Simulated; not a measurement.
# Sr3Al2O: from a guess to a relaxed structure, part 3 of 4

The task: take a trial cell of Sr3Al2O to zero force and stress.

DFT PBE, scalar-relativistic, plane waves, PAW. The steps go on from the part before.

### 6 Full relaxation

The end of the coarse run is made exact in the group found at a tolerance of 0.06 Å and reduced to its primitive cell.

Input file input.yaml:

```yaml
crystal:
  lattice:
    - [6.2887702538, 0.0, 0.0]
    - [0.0, 6.2887702538, 0.0]
    - [0.0, 0.0, 5.8990191522]
  atoms:
    - { symbol: Sr, position: [0.5, 0.5, 0.5] }
    - { symbol: Sr, position: [0.0, 0.0, 0.0] }
    - { symbol: Sr, position: [0.0, 0.0, 0.5] }
    - { symbol: Al, position: [0.0, 0.5, 0.5] }
    - { symbol: Al, position: [0.5, 0.0, 0.5] }
    - { symbol: O, position: [0.5, 0.5, 0.0], spin: 0.83 }
basis:
  ecutwfc: 420
kpoints:
  mp_grid: { grid: [6, 6, 6] }
hamiltonian:
  xc: pbe
scf:
  occupations: { method: gaussian, width: 0.1 }
output:
  forces: true
  stress: true
  eigenvalues: true
  populations: true
magnetization:
  spin_polarized: true
relax:
  adjacent_minimum: "off"
  f_tol: 0.01
  max_steps: 80
  cell: { stress_tol: 0.05 }
```

Command:

```bash
dft run input.yaml --threads 1 --pin off --max-ram 2560MiB --backend cpu --events-out ev --progress --plain --runs-dir out
```

What it wrote:

```text
Warning: RAYON_NUM_THREADS=1 ignored (pool sized by the plan → 1); use --threads N
Engine: dft, x86_64-unknown-linux-gnu
Pseudopotentials: kind: paw
Pseudopotential: Sr, paw, valence charge 10, recommended cutoff 420 eV (normal), Sr.paw
Pseudopotential: Al, paw, valence charge 3, recommended cutoff 420 eV (normal), Al.paw
Pseudopotential: O, paw, valence charge 6, recommended cutoff 420 eV (normal), O.paw
Functional definition: PBE
  parameter kappa = 0.804
  parameter beta = 0.06672455060314922
  exchange = pbe_x(kappa = kappa, mu = beta*pi^2/3)
  correlation = pbe_c(beta = beta)
Crystal: 6 atoms, lattice volume = 233.298 Å³
Basis set: ecut = 420 eV, 4615 PW (Γ), exchange–correlation on 90×90×80 points (8 copies of the dense FFT grid, shifted against one another)
Bands: 28, of which v1, the nominal top of the filled ones, is band 21 counted from 1 (20 counted from 0)
Symmetry: 16 space group operations
Space group: P4/mmm (ITA 123), of the structure as read, at distance tolerance 6.2e-5 Å
Magnetic group: BNS 123.339 (UNI 999), of the structure as read, at distance tolerance 6.2e-5 Å
k-points: 40 of 216
Non-local potential: Sr, projectors of the file, l = 0: 3, l = 1: 2, l = 2: 2
Non-local potential: Al, projectors of the file, l = 0: 2, l = 1: 2, l = 2: 1
Non-local potential: O, projectors of the file, l = 0: 2, l = 1: 2, l = 2: 1
PAW form: soft (Blöchl's): semilocal exchange-correlation on the pseudo side does not see the compensation charge
PAW one-centre angular grid: Sr, 110 points (default); XC on 64 Gauss nodes
PAW one-centre angular grid: Al, 110 points (default); XC on 64 Gauss nodes
PAW one-centre angular grid: O, 110 points (default); XC on 64 Gauss nodes
Initial density: superposition of atomic densities (chi_scale 0.1, normalization cell, long waves kept (reshape's long-wave potential 0.22 eV rms))
Starting moments: Σ|m| = 0.83 μB on 1 of 6 sites
Initial wavefunctions: pseudopotential atomic-orbital guess
Functional: x = pbe(κ = 0.804, μ = 0.2195149727645171), c = pbe(β = 0.06672455060314922)
SCF iter   1: F=—  HF=-12298.091719 eV  |F-HF|=—  |Δ(HF+E_count)|=         —  Δρ=1.19e-1 (↑1.19e-1 ↓8.75e-2)  dr2=2.45e2  dr2_m=5.93e-1  M=0.003 μB ∫|m|=0.026 μB  β_m=0.30  ethr=3.10e-3  ⟨swp⟩=12.6  Hψ=18901  notcnv=0
preconditioner: auto → Kerker (q_TF=auto, 2.050 Å⁻¹)  [metal: Δε(μ)=0.008 eV  Ē_g=4.589 eV  σ=0.100 eV  W_gap=0.05  n_scr=30 (ndim 8)  ℏωp=10.3 eV  f_vac=0.000  D(μ)=3.03/eV (n_scr^D=18)]
spin=Collinear: Kerker preconditioning applied to the charge; magnetization (m = ρ↑ − ρ↓) channel mixes plain (no charge-response kernel on spin).
SCF iter   2: F=—  HF=-12271.749091 eV  |F-HF|=—  |Δ(HF+E_count)|=    2.63e1  Δρ=5.55e-2 (↑3.80e-2 ↓5.55e-2)  dr2=2.10e1  dr2_m=1.93e-1  M=0.075 μB ∫|m|=0.182 μB  β_m=0.30  ethr=3.10e-3  ⟨swp⟩=5.8  Hψ=10192  notcnv=0  defer=133
SCF iter   3: F=—  HF=-12268.861176 eV  |F-HF|=—  |Δ(HF+E_count)|=    2.89e0  Δρ=1.90e-2 (↑8.40e-3 ↓1.90e-2)  dr2=4.24e0  dr2_m=1.25e-1  M=0.608 μB ∫|m|=0.863 μB  β_m=1.00  ethr=3.10e-3  ⟨swp⟩=4.3  Hψ=4946  notcnv=0  defer=92
SCF iter   4: F=—  HF=-12268.670147 eV  |F-HF|=—  |Δ(HF+E_count)|=   1.91e-1  Δρ=2.03e-2 (↑9.46e-3 ↓2.03e-2)  dr2=2.73e0  dr2_m=7.53e-2  M=0.301 μB ∫|m|=0.529 μB  β_m=0.30  ethr=3.10e-3  ⟨swp⟩=3.6  Hψ=3958  notcnv=0  defer=59
SCF iter   5: F=—  HF=-12268.615100 eV  |F-HF|=—  |Δ(HF+E_count)|=   5.50e-2  Δρ=2.81e-2 (↑1.14e-2 ↓2.81e-2)  dr2=6.88e0  dr2_m=1.61e-1  M=0.869 μB ∫|m|=1.335 μB  β_m=1.00  ethr=3.10e-3  ⟨swp⟩=3.0  Hψ=3988  notcnv=0  defer=56
SCF iter   6: F=—  HF=-12268.383992 eV  |F-HF|=—  |Δ(HF+E_count)|=   2.31e-1  Δρ=1.84e-2 (↑3.40e-3 ↓1.84e-2)  dr2=1.35e0  dr2_m=1.75e-1  M=0.412 μB ∫|m|=0.753 μB  β_m=0.30  ethr=3.10e-3  ⟨swp⟩=2.6  Hψ=3801  notcnv=0  defer=54
SCF iter   7: F=—  HF=-12268.400079 eV  |F-HF|=—  |Δ(HF+E_count)|=   1.61e-2  Δρ=1.39e-2 (↑2.24e-3 ↓1.39e-2)  dr2=9.54e-1  dr2_m=9.14e-2  M=0.433 μB ∫|m|=0.727 μB  β_m=0.30  ethr=3.10e-3  ⟨swp⟩=1.4  Hψ=2765  notcnv=0  defer=54
SCF iter   8: F=—  HF=-12268.371293 eV  |F-HF|=—  |Δ(HF+E_count)|=   2.88e-2  Δρ=2.45e-3 (↑1.52e-3 ↓2.45e-3)  dr2=1.74e-2  dr2_m=4.74e-3  M=0.591 μB ∫|m|=0.891 μB  β_m=1.00  ethr=2.27e-3  ⟨swp⟩=1.2  Hψ=2210  notcnv=0  defer=56
SCF iter   9: F=—  HF=-12268.386555 eV  |F-HF|=—  |Δ(HF+E_count)|=   1.53e-2  Δρ=3.78e-3 (↑1.81e-3 ↓3.78e-3)  dr2=9.23e-2  dr2_m=2.55e-3  M=0.699 μB ∫|m|=0.965 μB  β_m=1.00  ethr=4.13e-5  ⟨swp⟩=2.2  Hψ=3488  notcnv=0  defer=66
SCF iter  10: F=—  HF=-12268.383584 eV  |F-HF|=—  |Δ(HF+E_count)|=   2.97e-3  Δρ=1.13e-3 (↑3.52e-4 ↓1.13e-3)  dr2=3.84e-3  dr2_m=7.92e-4  M=0.731 μB ∫|m|=0.960 μB  β_m=0.30  ethr=4.13e-5  ⟨swp⟩=2.0  Hψ=2799  notcnv=0  defer=63
SCF iter  11: F=—  HF=-12268.385428 eV  |F-HF|=—  |Δ(HF+E_count)|=   1.84e-3  Δρ=8.31e-4 (↑2.73e-4 ↓8.31e-4)  dr2=2.74e-3  dr2_m=3.81e-4  M=0.751 μB ∫|m|=0.971 μB  β_m=0.30  ethr=9.14e-6  ⟨swp⟩=1.1  Hψ=2261  notcnv=0  defer=62
SCF iter  12: F=—  HF=-12268.386477 eV  |F-HF|=—  |Δ(HF+E_count)|=   1.05e-3  Δρ=2.21e-4 (↑2.11e-4 ↓2.21e-4)  dr2=3.01e-5  dr2_m=9.34e-5  M=0.779 μB ∫|m|=0.991 μB  β_m=0.30  ethr=6.53e-6  ⟨swp⟩=1.7  Hψ=2297  notcnv=0  defer=62
Mixer restart at iter 12: flushing history
spin-set hold released at iteration 12 (site moments contracting): the magnetisation degrees of freedom join the quasi-Newton model from the next iteration; the mixer history was flushed
SCF iter  13: F=—  HF=-12268.386984 eV  |F-HF|=—  |Δ(HF+E_count)|=   5.07e-4  Δρ=2.19e-4 (↑2.09e-4 ↓2.19e-4)  dr2=2.75e-5  dr2_m=9.37e-5  M=0.800 μB ∫|m|=1.007 μB  β_m=0.65  ethr=7.17e-8  ⟨swp⟩=2.5  Hψ=3406  notcnv=0  defer=63
SCF iter  14: F=—  HF=-12268.388160 eV  |F-HF|=—  |Δ(HF+E_count)|=   1.18e-3  Δρ=3.54e-4 (↑3.54e-4 ↓2.80e-4)  dr2=8.51e-4  dr2_m=8.08e-5  M=0.870 μB ∫|m|=1.060 μB  β_m=0.38  ethr=6.56e-8  ⟨swp⟩=3.1  Hψ=4489  notcnv=0  defer=63  recentre
SCF iter  15: F=—  HF=-12268.388138 eV  |F-HF|=—  |Δ(HF+E_count)|=   2.19e-5  Δρ=4.83e-4 (↑2.01e-4 ↓4.83e-4)  dr2=7.14e-4  dr2_m=2.04e-4  M=0.882 μB ∫|m|=1.072 μB  β_m=0.13  ethr=6.56e-8  ⟨swp⟩=3.0  Hψ=3272  notcnv=0  defer=63
SCF iter  16: F=—  HF=-12268.388789 eV  |F-HF|=—  |Δ(HF+E_count)|=   6.51e-4  Δρ=1.99e-4 (↑1.99e-4 ↓1.80e-4)  dr2=7.47e-6  dr2_m=7.57e-5  M=0.955 μB ∫|m|=1.132 μB  β_m=0.21  ethr=6.56e-8  ⟨swp⟩=3.1  Hψ=4474  notcnv=0  defer=63
SCF iter  17: F=—  HF=-12268.389820 eV  |F-HF|=—  |Δ(HF+E_count)|=   1.03e-3  Δρ=1.10e-4 (↑1.10e-4 ↓9.75e-5)  dr2=1.48e-5  dr2_m=2.08e-5  M=1.114 μB ∫|m|=1.273 μB  β_m=0.74  ethr=1.78e-8  ⟨swp⟩=4.1  Hψ=6080  notcnv=0  defer=63
SCF iter  18: F=—  HF=-12268.390088 eV  |F-HF|=—  |Δ(HF+E_count)|=   2.68e-4  Δρ=6.69e-5 (↑6.66e-5 ↓6.69e-5)  dr2=2.28e-6  dr2_m=9.24e-6  M=1.178 μB ∫|m|=1.331 μB  β_m=0.87  ethr=1.78e-8  ⟨swp⟩=3.3  Hψ=4743  notcnv=0  defer=63
SCF iter  19: F=—  HF=-12268.390252 eV  |F-HF|=—  |Δ(HF+E_count)|=   1.64e-4  Δρ=1.26e-4 (↑1.96e-5 ↓1.26e-4)  dr2=7.73e-5  dr2_m=8.04e-6  M=1.252 μB ∫|m|=1.398 μB  β_m=0.87  ethr=5.42e-9  ⟨swp⟩=4.1  Hψ=5885  notcnv=0  defer=63
SCF iter  20: F=—  HF=-12268.390262 eV  |F-HF|=—  |Δ(HF+E_count)|=   1.02e-5  Δρ=5.41e-5 (↑1.70e-5 ↓5.41e-5)  dr2=2.24e-5  dr2_m=1.00e-6  M=1.265 μB ∫|m|=1.410 μB  β_m=0.92  ethr=5.42e-9  ⟨swp⟩=3.0  Hψ=4296  notcnv=0  defer=63
SCF iter  21: F=—  HF=-12268.390263 eV  |F-HF|=—  |Δ(HF+E_count)|=   1.57e-6  Δρ=2.38e-5 (↑1.20e-5 ↓2.38e-5)  dr2=1.51e-6  dr2_m=5.60e-7  M=1.291 μB ∫|m|=1.434 μB  β_m=0.84  ethr=5.42e-9  ⟨swp⟩=3.1  Hψ=4613  notcnv=0  defer=62
SCF iter  22: F=—  HF=-12268.390265 eV  |F-HF|=—  |Δ(HF+E_count)|=   1.84e-6  Δρ=3.26e-6 (↑3.25e-6 ↓3.26e-6)  dr2=9.66e-8  dr2_m=9.30e-9  M=1.284 μB ∫|m|=1.427 μB  β_m=0.92  ethr=2.38e-10  ⟨swp⟩=12.6  Hψ=15346  notcnv=0
iter 23 did not close the SCF: its close was put off until two iterations running show no level that it waits for move by more than its bar (scf_convergence_deferred on its scf_iter line)
SCF iter  23: F=-12268.390265 eV  HF=-12268.390265 eV  |F-HF|=6.17e-10  |Δ(HF+E_count)|=   8.68e-8  Δρ=1.14e-6 (↑1.14e-6 ↓9.29e-7)  dr2=8.90e-9  dr2_m=1.18e-9  M=1.283 μB ∫|m|=1.426 μB  β_m=0.96  ethr=2.30e-10  ⟨swp⟩=4.6  Hψ=7605  notcnv=0
SCF iter  24: F=-12268.390265 eV  HF=-12268.390265 eV  |F-HF|=5.68e-10  |Δ(HF+E_count)|=   1.44e-8  Δρ=2.75e-7 (↑2.75e-7 ↓2.61e-7)  dr2=8.86e-11  dr2_m=1.44e-10  M=1.282 μB ∫|m|=1.425 μB  ethr=2.12e-11  ⟨swp⟩=2.1  Hψ=7902  notcnv=0
SCF 1 converged in 24 iterations: F = -12268.390265 eV  dr2 = 8.86e-11
relax step   1: F+E_penalty+E_count = -12268.39026530 eV  Δ(F+E_penalty+E_count) = +0.000e0 eV  max|allowed force component| = 5.818e-30 eV/Å  Δτ_max = 0.0000 Å  P = +0.304 GPa  Ω = 233.298 Å³  (24 SCF iters, dr2 threshold 1.00e-7 eV, accepted)
[... 21 lines left out ...]
relax step   2: F+E_penalty+E_count = -12268.39523070 eV  Δ(F+E_penalty+E_count) = -4.965e-3 eV  max|allowed force component| = 8.940e-29 eV/Å  Δτ_max = 0.0000 Å  P = +0.204 GPa  Ω = 235.944 Å³  energy of the carried Pulay correction = -1.035e-3 eV  (11 SCF iters, dr2 threshold 6.00e-7 eV, accepted)
[... 22 lines left out ...]
relax step   3: F+E_penalty+E_count = -12268.40176624 eV  Δ(F+E_penalty+E_count) = -6.536e-3 eV  max|allowed force component| = 1.811e-28 eV/Å  Δτ_max = 0.0000 Å  P = -0.023 GPa  Ω = 244.057 Å³  energy of the carried Pulay correction = -4.206e-3 eV  (14 SCF iters, dr2 threshold 5.45e-7 eV, accepted)
[... 18 lines left out ...]
relax step   4: F+E_penalty+E_count = -12268.40776353 eV  Δ(F+E_penalty+E_count) = -5.997e-3 eV  max|allowed force component| = 1.654e-28 eV/Å  Δτ_max = 0.0000 Å  P = +0.016 GPa  Ω = 244.057 Å³  stress off target by 7.66e-2 GPa  SCF on the basis re-selected at this cell (its energy is not comparable with the rows above)  (11 SCF iters)
[... 17 lines left out ...]
relax step   5: F+E_penalty+E_count = -12268.40761639 eV  Δ(F+E_penalty+E_count) = +1.471e-4 eV  max|allowed force component| = 1.688e-28 eV/Å  Δτ_max = 0.0000 Å  P = +0.001 GPa  Ω = 245.084 Å³  energy of the carried Pulay correction = -4.171e-4 eV  (10 SCF iters, dr2 threshold 1.47e-8 eV, accepted)
[... 16 lines left out ...]
relax step   6: F+E_penalty+E_count = -12268.40804936 eV  Δ(F+E_penalty+E_count) = -4.330e-4 eV  max|allowed force component| = 2.708e-29 eV/Å  Δτ_max = 0.0000 Å  P = +0.002 GPa  Ω = 245.084 Å³  stress off target by 1.10e-2 GPa  SCF on the basis re-selected at this cell (its energy is not comparable with the rows above)  (11 SCF iters)
basis re-selected at this cell: Δ(F+E_penalty+E_count) = -4.330e-4 eV, ΔP = +0.001 GPa vs the last step (what re-selecting the basis moved, of the pressure what is left beyond the Pulay correction that the steps carried, after the strain that the cell walked since its last selection, with what the two solves' SCF thresholds leave and, on support functions, any second-order correction that the steps lacked; it is no measure of the basis error at this ecutwfc). This SCF's stress stands 1.10e-2 GPa from its target on what of the cell is left free (relax.cell.stress_tol is 5.00e-2 GPa) and its largest allowed force component is 2.71e-29 eV/Å (relax.f_tol is 1.00e-2 eV/Å): within both
SCF converged after 11 iterations
Magnetization: 1.5761 μB (21.7881 up, 20.2119 down)
Absolute magnetization: 1.7138 μB (∫|ρ↑−ρ↓|, with the PAW one-centre terms)
Spin contamination: 0.1283 ħ² per cell (⟨S²⟩ above its minimum at these occupations)
Per-site moments (μB) at R_I (Å): [(-0.004784607456552322, 1.2634276791652075), (0.06798152663226135, 1.2634276791652075), (0.08630172822227067, 1.2634276791652075), (0.08266561394341533, 1.304587914800141), (0.08266561394341528, 1.304587914800141), (0.8487892615233954, 1.2634276791652075)]
Free energy (F): -12268.408049 eV
Harris-Foulkes:  -12268.408049 eV  (|F-HF|=1.09e-11)
Internal energy: -12268.366848 eV  (E = F + TS)
E sigma→0 (E₀):  -12268.387449 eV
Entropy (-TS):   -0.041201 eV (-6.867 meV/atom)
Fermi energy:    3.246577 eV
--- Per-component energies (eV) ---
  E_band       = -463.268405
  E_kinetic    = 936.991651
  E_local      = -3079.180057  (includes V_loc(G=0)·N_el)
  E_nonlocal   = 678.158153
  E_hartree    = 893.772407
  E_xc         = -662.569063
  E_vxc        = -623.759543  (∫ρ·V_xc dr)
  E_paw        = -9175.217028  (= ΣΔE_a)
  E_vpaw       = -163.025761  (= ΣTr[D̂ρ^β])
  E_aug_tail   = 0.002260  (compensation charges beyond the density's cutoff)
  E_ewald      = -1860.325172
  E_smearing   = -0.041201  (= −TS)
  E_closure    = 0.000000  (closes the sum)
  Σ components = -12268.408049   (vs F -12268.408049, Δ=0.00e0)
--- Forces (eV/Å), atoms counted from 1 ---
  atom   1  Sr     0.00000000    -0.00000000     0.00000000
  atom   2  Sr    -0.00000000     0.00000000     0.00000000
  atom   3  Sr    -0.00000000     0.00000000     0.00000000
  atom   4  Al     0.00000000    -0.00000000     0.00000000
  atom   5  Al    -0.00000000     0.00000000     0.00000000
  atom   6  O     -0.00000000    -0.00000000     0.00000000
  max |Σ_I F_I| component: 4.97e-29 eV/Å
--- Stress (GPa, compression-positive) ---
       -0.002098       0.000000       0.000000
        0.000000      -0.002098       0.000000
        0.000000       0.000000       0.010986
  P = ⅓ Tr σ = 0.0023 GPa (0.023 kbar)
--- Band table (eV; the first three rows and the last of 80) ---
  k-point 0 ↑: bands = ["-33.9567", "-32.4843", "-31.9704", "-16.5609", "-15.8441", "-15.8441", "-14.4888", "-14.4888", "-14.4122", "-14.0825", "-14.0825", "-13.8042", "-12.6990", "-2.0655", "-0.9010", "1.6891", "1.6891", "1.9847", "2.7487", "3.1491", "3.1491", "3.5562", "3.5562", "3.6874", "4.1165", "4.7801", "4.9422", "5.3231"]
[... 3 lines left out ...]
--- Relaxed structure (4 steps of the walk, 4 accepted, 2 SCFs on fresh bases) ---
  F+E_penalty+E_count = -12268.40804936 eV   max|allowed force component| = 2.708e-29 eV/Å   (the final SCF, on the basis selected at the relaxed cell)
  cell:  # Å, volume = 245.0841 Å³
    - [6.325274738424926, 0.0, 0.0]
    - [0.0, 6.325274738424926, 0.0]
    - [0.0, 0.0, 6.125709959588886]
  atoms:
    - { symbol: Sr, position: [0.49999999999999994, 0.49999999999999994, 0.49999999999999994] }
    - { symbol: Sr, position: [-2.358177534155092e-35, -3.823128659262219e-36, 0.0] }
    - { symbol: Sr, position: [-1.5566663367504446e-35, 3.952726240932125e-36, 0.49999999999999994] }
    - { symbol: Al, position: [3.5574536168389115e-35, 0.49999999999999994, 0.49999999999999994] }
    - { symbol: Al, position: [0.49999999999999994, -3.882942927725252e-36, 0.49999999999999994] }
    - { symbol: O, position: [0.49999999999999994, 0.49999999999999994, 0.0] }
--- Löwdin populations: 6 sites ---
  site symbol       q [e]    m [muB]
     0     Sr      8.3855    -0.0106
     1     Sr      8.5263     0.0127
     2     Sr      8.5519     0.0190
     3     Al      4.2694     0.2359
     4     Al      4.2694     0.2359
     5      O      6.7997     0.8809
  spilling = 0.028517 (of n_electrons = 42.000000)
```

Wall time 10 min (1 thread of Intel Xeon at 2.50GHz (Skylake/Cascade Lake), shared host); peak memory 0.76 GiB.

Relaxation path:

```
step  E - E(step 1) (eV/cell)  largest force component (eV/Å)  pressure (GPa)  volume (Å³)
   1                   0.0000                          0.0000            0.30       233.30
   2                  -0.0050                          0.0000            0.20       235.94
   3                  -0.0115                          0.0000           -0.02       244.06
   4                  -0.0175                          0.0000            0.02       244.06
   5                  -0.0174                          0.0000            0.00       245.08
   6                  -0.0178                          0.0000            0.00       245.08
```

Step 1 is the start. Steps 4, 6 each repeat the geometry before them on a plane-wave basis chosen anew, so the energy can jump there without any move.

|  | before | after | change |
| --- | --- | --- | --- |
| a (Å) | 6.289 | 6.325 | +0.6 % |
| b (Å) | 6.289 | 6.325 | +0.6 % |
| c (Å) | 5.899 | 6.126 | +3.8 % |
| volume (Å³/atom) | 38.88 | 40.85 | +5.1 % |
| shortest distance (Å) | 2.950 | 3.063 | +3.8 % |
| space group (0.01 Å) | P4/mmm | P4/mmm | same |

The run keeps the 16 symmetry operations of the start, so it could not have lowered the symmetry.

Per atom:

```
atom  moment in the atom's sphere (μB)  Löwdin electrons
 Sr1                              0.00              8.39
 Sr2                              0.07              8.53
 Sr3                              0.09              8.55
 Al4                              0.08              4.27
 Al5                              0.08              4.27
  O6                              0.85              6.80
```

The Löwdin counts miss 1.20 of the 42 electrons, which the atomic orbitals do not span, so they are no charges.

(Part 3 of 4 ends here.)
